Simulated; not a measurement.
# Y2TiB3: one candidate of a structure search, part 2 of 2

Aim: relax a trial structure of Y2TiB3 and see where it ends.

DFT PBE, scalar-relativistic, plane waves, PAW. The steps go on from the part before.

## Step 4: Spin check on a coarse mesh

Contents of input.yaml:

```yaml
crystal:
  lattice:
    - [5.5490301536, 0.0, 0.0]
    - [-2.7745150768, 4.8056010794, 0.0]
    - [0.0, 0.0, 4.0435465185]
  atoms:
    - { symbol: "Y", position: [0.3333333333, 0.6666666667, 0.0] }
    - { symbol: "Y", position: [0.6666666667, 0.3333333333, 0.0] }
    - { symbol: Ti, position: [0.0, 0.0, 0.0], spin: 1.0 }
    - { symbol: B, position: [0.5, 0.0, 0.5] }
    - { symbol: B, position: [0.5, 0.5, 0.5] }
    - { symbol: B, position: [0.0, 0.5, 0.5] }
basis:
  ecutwfc: 420
kpoints:
  mp_grid: { grid: [6, 6, 4] }
hamiltonian:
  xc: pbe
scf:
  occupations: { method: gaussian, width: 0.1 }
  lower_state_search: "off"
output:
  forces: true
  stress: true
  eigenvalues: true
  populations: true
magnetization:
  spin_polarized: true
```

Command:

```console
> dft run input.yaml --threads 1 --pin off --max-ram 2560MiB --backend cpu --events-out ev --progress --plain --runs-dir out
```

Log, cut to the lines that bear on the results:

```text
[...]
SCF converged after 25 iterations
an eigenvalue changed by more than its tolerance at an iteration that met the thresholds in force, so the SCF went on 1 time: the last check found none over its tolerance
Magnetization: 1.0999 μB (22.0500 up, 20.9500 down)
Absolute magnetization: 2.1254 μB (∫|ρ↑−ρ↓|, with the PAW one-centre terms)
Spin contamination: 0.3334 ħ² per cell (⟨S²⟩ above its minimum at these occupations)
Per-site moments (μB) at R_I (Å): [(-0.0367774313746818, 1.064021748090013), (-0.03677743137468201, 1.064021748090013), (1.352923064613575, 1.3215402968327263), (-0.0887178105488781, 1.064021748090013), (-0.0887178105488781, 1.0640217480900132), (-0.08871781054887809, 1.064021748090013)]
Free energy (F): -10658.389117 eV
[...]
E sigma→0 (E₀):  -10658.374666 eV
Entropy (-TS):   -0.028901 eV (-4.817 meV/atom)
Fermi energy:    8.988241 eV
[...]
--- Forces (eV/Å), atoms counted from 1 ---
  atom   1  Y      0.00000000     0.00000000     0.00000000
  atom   2  Y      0.00000000    -0.00000000     0.00000000
  atom   3  Ti     0.00000000     0.00000000     0.00000000
  atom   4  B     -0.00000000     0.00000000     0.00000000
  atom   5  B     -0.00000000    -0.00000000     0.00000000
  atom   6  B      0.00000000     0.00000000     0.00000000
[...]
--- Stress (GPa, compression-positive) ---
        1.068038       0.000000       0.000000
        0.000000       1.068038       0.000000
        0.000000       0.000000      -0.264205
  P = ⅓ Tr σ = 0.6240 GPa (6.240 kbar)
--- Band table (eV; the first three rows and the last of 42) ---
[... band rows left out ...]
[...]
--- Löwdin populations: 6 sites ---
  site symbol       q [e]    m [muB]
     0      Y     10.7930    -0.0729
     1      Y     10.7930    -0.0729
     2     Ti     11.1473     1.5748
     3      B      3.3879    -0.1147
     4      B      3.3879    -0.1147
     5      B      3.3879    -0.1147
  spilling = 0.002395 (of n_electrons = 43.000000)
```

Wall time 1.9 min (1 thread of Intel Xeon at 2.50GHz (Skylake/Cascade Lake), shared host); peak memory 0.46 GiB.

Per atom:

| atom | moment in the atom's sphere (μB) | Löwdin electrons |
| --- | --- | --- |
| Y1 | -0.04 | 10.79 |
| Y2 | -0.04 | 10.79 |
| Ti3 | 1.35 | 11.15 |
| B4 | -0.09 | 3.39 |
| B5 | -0.09 | 3.39 |
| B6 | -0.09 | 3.39 |

The same cell is solved with trial moments on Ti. The largest site moment that stays is 1.35 μB and the cell's total 1.10 μB. The workflow keeps spin only above 0.25 μB on a site, so spin is kept from here on.

## Step 5: Full relaxation

The end of the coarse run is made exact in the group found at a tolerance of 0.06 Å and reduced to its primitive cell.

Contents of input.yaml:

```yaml
crystal:
  lattice:
    - [5.5490301536, 0.0, 0.0]
    - [-2.7745150768, 4.8056010794, 0.0]
    - [0.0, 0.0, 4.0435465185]
  atoms:
    - { symbol: "Y", position: [0.3333333333, 0.6666666667, 0.0] }
    - { symbol: "Y", position: [0.6666666667, 0.3333333333, 0.0] }
    - { symbol: Ti, position: [0.0, 0.0, 0.0], spin: 1.49 }
    - { symbol: B, position: [0.5, 0.0, 0.5] }
    - { symbol: B, position: [0.5, 0.5, 0.5] }
    - { symbol: B, position: [0.0, 0.5, 0.5] }
basis:
  ecutwfc: 420
kpoints:
  mp_grid: { grid: [12, 12, 10] }
hamiltonian:
  xc: pbe
scf:
  occupations: { method: gaussian, width: 0.1 }
output:
  forces: true
  stress: true
  eigenvalues: true
  populations: true
  write_density: true
  write_potential: true
  elf: true
  volumetric_format: npy
magnetization:
  spin_polarized: true
relax:
  adjacent_minimum: "off"
  f_tol: 0.01
  max_steps: 80
  cell: { stress_tol: 0.05 }
```

Command:

```console
> dft run input.yaml --threads 1 --pin off --max-ram 2560MiB --backend cpu --events-out ev --progress --plain --runs-dir out
```

Log, cut to the lines that bear on the results:

```text
Warning: RAYON_NUM_THREADS=1 ignored (pool sized by the plan → 1); use --threads N
[...]
[... 5 set-up lines as earlier in the session ...]
[...]
Crystal: 6 atoms, lattice volume = 107.827 Å³
Basis set: ecut = 420 eV, 2137 PW (Γ), exchange–correlation on 80×80×60 points (8 copies of the dense FFT grid, shifted against one another)
Bands: 29, of which v1, the nominal top of the filled ones, is band 22 counted from 1 (21 counted from 0)
[... 1 set-up line as earlier in the session ...]
Space group: P6/mmm (ITA 191), of the structure as read, at distance tolerance 4.8e-5 Å
[...]
  F+E_penalty+E_count = -10658.40232841 eV   max|allowed force component| = 1.581e-17 eV/Å   (the final SCF, on the basis selected at the relaxed cell)
  cell:  # Å, volume = 109.6985 Å³
    - [5.615940633713062, 0.0, 0.0]
    - [-2.807970316856531, 4.863547254940792, 0.0]
    - [0.0, 0.0, 4.0162910767895434]
  atoms:
    - { symbol: Y, position: [0.3333333333333333, 0.6666666666666667, 0.0] }
    - { symbol: Y, position: [0.6666666666666667, 0.3333333333333333, 0.0] }
    - { symbol: Ti, position: [-2.9513441768866038e-36, -1.4437379975780587e-36, 0.0] }
    - { symbol: B, position: [0.5, -1.1306381908743829e-36, 0.5] }
    - { symbol: B, position: [0.5, 0.5, 0.5] }
    - { symbol: B, position: [0.0, 0.5, 0.5] }
--- Löwdin populations: 6 sites ---
  site symbol       q [e]    m [muB]
     0      Y     10.7703    -0.0624
     1      Y     10.7703    -0.0624
     2     Ti     11.1373     1.6669
     3      B      3.4053    -0.1409
     4      B      3.4053    -0.1409
     5      B      3.4053    -0.1409
  spilling = 0.002471 (of n_electrons = 43.000000)
```

Wall time 16 min (1 thread of Intel Xeon at 2.50GHz (Skylake/Cascade Lake), shared host); peak memory 0.81 GiB.

Relaxation path:

| step | E - E(step 1) (eV/cell) | largest force component (eV/Å) | pressure (GPa) | volume (Å³) |
| --- | --- | --- | --- | --- |
| 1 | 0.0000 | 0.0000 | 0.68 | 107.83 |
| 2 | -0.0084 | 0.0000 | -0.19 | 110.24 |
| 3 | -0.0099 | 0.0000 | -0.03 | 109.70 |
| 4 | -0.0106 | 0.0000 | -0.02 | 109.70 |

Step 1 is the start. Step 4 repeats the geometry before it on a plane-wave basis chosen anew for that cell, so its energy need not be comparable with the rows above.

|  | before | after | change |
| --- | --- | --- | --- |
| a (Å) | 5.549 | 5.616 | +1.2 % |
| b (Å) | 5.549 | 5.616 | +1.2 % |
| c (Å) | 4.044 | 4.016 | -0.7 % |
| volume (Å³/atom) | 17.97 | 18.28 | +1.7 % |
| shortest distance (Å) | 2.579 | 2.581 | +0.1 % |
| space group (0.01 Å) | P6/mmm | P6/mmm | same |

Forces and stress were held to the start's 24 operations: a distortion of lower symmetry was not tested.

Per atom:

| atom | moment in the atom's sphere (μB) | Löwdin electrons |
| --- | --- | --- |
| Y1 | -0.04 | 10.77 |
| Y2 | -0.04 | 10.77 |
| Ti3 | 1.44 | 11.14 |
| B4 | -0.11 | 3.41 |
| B5 | -0.11 | 3.41 |
| B6 | -0.11 | 3.41 |

Density in a lattice plane of the grid's cell (edges 5.62 and 5.62 Å, at 0.000 of the third edge), which holds Y and Ti.

Ten even steps from '0' (0.12 e/Å³) to '9' (10.27 e/Å³):
```
862000000000000000000368
420000000000000000000245
000000000000000000000111
000000001221000000000000
000000123332100000000000
000001233332000000000000
000002333321000000000000
000012333210000000000000
000011222100000000000000
000001110000000001110000
000000000000000122211000
000000000000001233321000
000000000000012333320000
000000000000023333210000
000000000000123332100000
000000000000012210000000
011100000000000000000000
454200000000000000000002
886300000000000000000026
995200000000000000000259
```
Columns run along the first of these edges and rows up along the second, over one cell in 24 and 20 even steps from the bottom left corner. Atoms in the plane (fractional): Y at (0.33, 0.67), Y at (0.67, 0.33), Ti at (1.00, 1.00).

ELF in the same plane.

Ten even steps from ' ' (0.00) to '@' (0.86):
```
--**##++::------::............::----::::++##++::
####==::::::::......::::........::::::--++######
++--::::::....::==**##**++--......::::::==******
::::::::....==##@@@@@@@@%%++....::::::::::------
----::....++@@@@@@%%@@@@@@++....::==--::::::::::
==--....==@@@@%%****@@@@%%--..::--==----::::--==
--::..::##@@@@**++##@@@@++....::----::......::--
::....==%%@@@@%%%%@@@@**::..::::..............::
......==%%@@@@@@@@%%++::..........::====--......
......--**%%@@%%**--..........--**%%@@%%**--....
........--====::..........::++%%@@@@@@@@%%==....
::::..............::::..::**@@@@%%%%@@@@%%==....
----::......::----::....++@@@@##++**@@@@##::..::
====--::::----==--::..--%%@@@@****%%@@@@==....--
--::::::::::--==::....++@@@@@@%%@@@@@@++....::--
::------::::::::::....++%%@@@@@@@@##==....::::::
++******==::::::......--++**##**==::....::::::--
########++--::::::........::::......::::::::==##
--::++##++::::----::............::------::++##**
  ..**##==::--====::::......::::====--::==##**..
```
Columns run along the first of these edges and rows up along the second, over one cell in 24 and 20 even steps from the bottom left corner. Atoms in the plane (fractional): Y at (0.33, 0.67), Y at (0.67, 0.33), Ti at (1.00, 1.00).

Both are smooth fields of the valence electrons: close to the nuclei they are not physical.

Spin density (up less down) in a lattice plane of the grid's cell (edges 5.62 and 5.62 Å, at 0.000 of the third edge), which holds Y and Ti.

Values in e/Å³, 12 rows by 12 columns:
```
 0.64  0.25  0.06  0.02  0.00 -0.01 -0.01  0.00  0.02  0.06  0.23  0.62
 0.15  0.06  0.03  0.01  0.00  0.01  0.00  0.01  0.03  0.06  0.15  0.23
 0.04  0.02  0.01 -0.02 -0.01 -0.01 -0.02  0.01  0.02  0.04  0.06  0.06
 0.01  0.00  0.00 -0.01 -0.01 -0.01 -0.01  0.00  0.01  0.02  0.03  0.02
-0.01 -0.01  0.01 -0.01 -0.01  0.01 -0.01 -0.01  0.00  0.01  0.01  0.00
-0.02 -0.01  0.00 -0.02 -0.01 -0.01 -0.02 -0.01 -0.01 -0.02  0.00 -0.01
-0.01  0.00  0.01  0.01  0.00 -0.01 -0.01  0.01 -0.01 -0.01  0.01 -0.01
 0.01  0.02  0.03  0.02  0.01  0.00 -0.01 -0.01 -0.01 -0.01  0.00  0.00
 0.04  0.06  0.06  0.04  0.02  0.01 -0.02 -0.01 -0.01 -0.02  0.01  0.02
 0.15  0.23  0.15  0.06  0.03  0.01  0.00  0.01  0.00  0.01  0.03  0.06
 0.64  0.62  0.23  0.06  0.02  0.00 -0.01 -0.01  0.00  0.02  0.06  0.25
 1.19  0.64  0.15  0.04  0.01 -0.01 -0.02 -0.01  0.01  0.04  0.15  0.64
```
Columns run along the first of these edges and rows up along the second, over one cell in 12 and 12 even steps from the bottom left corner. Atoms in the plane (fractional): Y at (0.33, 0.67), Y at (0.67, 0.33), Ti at (1.00, 1.00).

The highest ELF values outside the cores: 0.92 beside B, off the lines to its neighbours, 0.9 Å from B.

## Step 6: Summary of results

The summary covers parts 1 to 2. Changes of volume or cell count from the first structure of part 1.

| quantity | value |
| --- | --- |
| symmetry at the end (tolerance 0.05 Å) | space group P6/mmm (No. 191) |
| conventional cell | a = 5.616 Å, b = 5.616 Å, c = 4.016 Å, α = 90.00°, β = 90.00°, γ = 120.00° |
| volume | 18.28 Å³/atom |
| energy over the elements | +1.06 eV/atom |
| gap on the mesh | none (metal) |
| total moment | 1.14 μB/cell |

**Reading.** The space group P6/mmm (No. 191) is kept, and the volume per atom grows by 41.7 % from the first guess. The formation energy is positive, so the separate elements lie lower. No finished test with a distortion of lower symmetry is shown, so the end may be a saddle point. Other magnetic orders were not searched.
